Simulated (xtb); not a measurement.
# C2H6SeSi (SMILES C=C([SiH3])[SeH]): GFN-FF

Aim: a structure relaxation of C2H6SeSi. 

Program for the calculation: xtb 6.7.1.

4 further runs of the same task are left out: 1 that didn't finish, 3 set aside as unsound or not needed.

## Step 1: The structure to begin with

C2H6SeSi: 10 atoms, total charge 0, spin state singlet. SMILES: `C=C([SiH3])[SeH]`. All atoms were displaced at random from a relaxed shape. The run starts from this shape.

Bond lengths: C1–C2 1.301 Å, C2–Si3 2.102 Å, C2–Se4 1.829 Å, C1–H5 1.160 Å, C1–H6 0.817 Å, Si3–H7 1.406 Å, Si3–H8 1.548 Å, Si3–H9 1.506 Å, Se4–H10 1.410 Å. Some angles: C1–C2–Si3 123.6°, C1–C2–Se4 118.7°, Si3–C2–Se4 117.4°, C2–C1–H5 110.0°, C2–C1–H6 139.6°, C2–Si3–H7 111.7°, C2–Si3–H8 100.7°, C2–Si3–H9 110.9°, C2–Se4–H10 104.6°, H5–C1–H6 108.4°.

## Step 2: A structure relaxation at GFN-FF

File xtb.inp:

```
$opt
   engine=inertial
   exact rf
$end
```

File in.coord:

```
$coord angs
    -1.4613620     1.0603240    -0.2421220  C
    -0.3738290     0.3828690    -0.4695750  C
     0.6184910    -0.7530800     0.9946040  Si
     0.4317810     0.5357360    -2.1046790  Se
    -1.7731700     0.9485640     0.8692880  H
    -1.8971850     1.6673230    -0.5723770  H
     1.9937620    -0.4626470     1.0339770  H
     0.6243260    -2.1475520     0.3215510  H
    -0.1245340    -0.7092300     2.3034450  H
     1.5035340    -0.3788360    -2.0604230  H
$end
```

On the command line:

```sh
xtb in.coord --cma --gff --chrg 0 --opt normal --input xtb.inp > xtb.out
```

Output:

```text
* xtb version 6.7.1
[...]
   *** GEOMETRY OPTIMIZATION CONVERGED AFTER 93 CYCLES ***
[...]
         ::                     SUMMARY                     ::
         :::::::::::::::::::::::::::::::::::::::::::::::::::::
         :: total energy              -1.236382092078 Eh    ::
         :: gradient norm              0.000928763508 Eh/a0 ::
         ::.................................................::
         :: bond energy               -1.306830839860 Eh    ::
         :: angle energy               0.017435804451 Eh    ::
         :: torsion energy             0.000161020521 Eh    ::
         :: repulsion energy           0.064305755379 Eh    ::
         :: electrostat energy        -0.005977461675 Eh    ::
         :: dispersion energy         -0.005315181780 Eh    ::
         :: HB energy                 -0.000000001530 Eh    ::
         :: XB energy                  0.000000000000 Eh    ::
         :: bonded atm energy         -0.000161187585 Eh    ::
         :: external energy            0.000000000000 Eh    ::
         :: add. restraining           0.000000000000 Eh    ::
         :: total charge              -0.000000000000 e     ::
[...]
molecular dipole:
                 x           y           z       tot (Debye)
 q only:        0.609      -0.052       0.021       1.554
           -------------------------------------------------
          |                Geometry Summary                 |
[...]
          | TOTAL ENERGY               -1.236382092078 Eh   |
          | GRADIENT NORM               0.000928763508 Eh/α |
           -------------------------------------------------
########################################################################
[WARNING] Runtime exception occurred
-1- gfnff_setup: Could not read topology file.
########################################################################
[...]
```

Standard error:

```text
normal termination of xtb
```

Run time: 0.044 s. Hardware: 1 thread of Intel Xeon Platinum 8488C (Sapphire Rapids), shared host.

Step by step:

| step | energy from the first frame kept (eV) |
| --- | --- |
| 0 | 0.0000 |
| 4 | -2.4419 |
| 8 | -2.5262 |
| 12 | -2.6400 |
| 16 | -2.7709 |
| 20 | -2.8286 |
| 24 | -2.9023 |
| 28 | -2.9499 |
| 32 | -2.9849 |
| 36 | -2.9922 |
| 40 | -2.9974 |
| 44 | -3.0007 |
| 48 | -3.0039 |
| 52 | -3.0096 |
| 56 | -3.0157 |
| 60 | -3.0236 |
| 64 | -3.0299 |
| 68 | -3.0307 |
| 72 | -3.0308 |
| 76 | -3.0311 |
| 80 | -3.0315 |
| 84 | -3.0322 |
| 88 | -3.0329 |
| 92 | -3.0333 |
| 93 | -3.0333 |

After the run. Bond lengths: C1–C2 1.312 Å, C2–Si3 1.859 Å, C2–Se4 1.897 Å, C1–H5 1.074 Å, C1–H6 1.073 Å, Si3–H7 1.467 Å, Si3–H8 1.467 Å, Si3–H9 1.468 Å, Se4–H10 1.449 Å. Some angles: C1–C2–Si3 119.3°, C1–C2–Se4 120.9°, Si3–C2–Se4 119.8°, C2–C1–H5 121.3°, C2–C1–H6 120.9°, C2–Si3–H7 111.0°, C2–Si3–H8 110.7°, C2–Si3–H9 110.9°, C2–Se4–H10 90.7°, H5–C1–H6 117.9°.

## Step 3: What came out

At GFN-FF:

| quantity | value |
| --- | --- |
| steric energy (arbitrary zero) | -1.23638 Eh |
| dipole moment (from atomic charges) | 1.55 D |
| dispersion energy | -13.96 kJ/mol |

What this shows: At the final geometry: Bond lengths: C1–C2 1.312 Å, C2–Si3 1.859 Å, C2–Se4 1.897 Å, C1–H5 1.074 Å, C1–H6 1.073 Å, Si3–H7 1.467 Å, Si3–H8 1.467 Å, Si3–H9 1.468 Å, Se4–H10 1.449 Å. Some angles: C1–C2–Si3 119.3°, C1–C2–Se4 120.9°, Si3–C2–Se4 119.8°, C2–C1–H5 121.3°, C2–C1–H6 120.9°, C2–Si3–H7 111.0°, C2–Si3–H8 110.7°, C2–Si3–H9 110.9°, C2–Se4–H10 90.7°, H5–C1–H6 117.9°. The optimisation took 93 steps and changed the energy by -3.033 eV.
